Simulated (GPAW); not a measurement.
Runs of GPAW 26.7.0 on CsLi2. The structure is hexagonal, space group P-6m2 (No. 187). The conventional cell has a = 3.966 Å, b = 3.966 Å, c = 10.028 Å, α = 90.00°, β = 90.00°, γ = 120.00°. Cs (site symmetry -6m2) is surrounded by 6 Cs at 3.97 Å and 6 Li at 4.18 Å. Li (site symmetry 3m) has 1 Li at 3.04 Å as nearest neighbours. The cell was built by a generator and needn't be a form met in nature.

```csv
task,level,potentials or basis,spin,cell,k mesh,optimizer,fmax,max steps,convergence,eigensolver,gap on the mesh (eV),pressure (GPa),relaxed volume (Å³/atom),largest force (eV/Å)
relaxation of cell and atoms,revPBE,"the program's PAW data sets (release 1.2.1) made for this functional, pw",off,relaxed,8 × 8 × 3,BFGS,0.02 eV/Å,60,density=1e-05 forces=0.0001,-,none,0.0,(a),0.01
relaxation of cell and atoms,BLYP,"PAW data sets generated in the run's folder for this functional, pw",off,relaxed,8 × 8 × 3,BFGS,0.02 eV/Å,60,density=1e-05 forces=0.0001,davidson,none,0.0,52.70,-
band structure,PBEsol,"PAW data sets generated in the run's folder for this functional, pw","SOC, no magnetisation",as given,6 × 6 × 3,-,-,-,-,-,-,-0.3,-,0.01
band structure,PBEsol,"PAW data sets generated in the run's folder for this functional, pw",off,as given,6 × 6 × 3,-,-,-,-,-,-,-0.3,-,0.01
```

Alike in all rows: cutoff (eV) 800; smearing fermi-dirac 0.05 eV.

**Question.** Fill in the values left out.

**Answer.** (a) 49.53.

Caveats: the real-space grid changes only in steps as the cell moves (some runs); the volume moved by over 15 % at a fixed basis, so the end points are rough (some runs); spin-orbit coupling was added after a scalar SCF, so levels and gaps hold it while energy, forces, pressure and moments don't (some runs); this program's spin-orbit splittings come out too wide for heavy elements (some runs); spin-orbit coupling is left out, which moves the levels of the heavy elements (some runs).

A k mesh can miss the band edges, and rows without SOC leave out spin-orbit coupling on Cs.

A gap of «none» marks a metal or a gap under the smearing width.

Wall times with 3 atoms in the input: revPBE cell relaxation, 93 s; PBEsol band structure (2 runs), 2.2 to 2.3 min each; BLYP cell relaxation, 3.8 min. They ran on one thread of Arm Neoverse V2. Each time covers all that its run computed. The hosts were shared, so the times are rough.
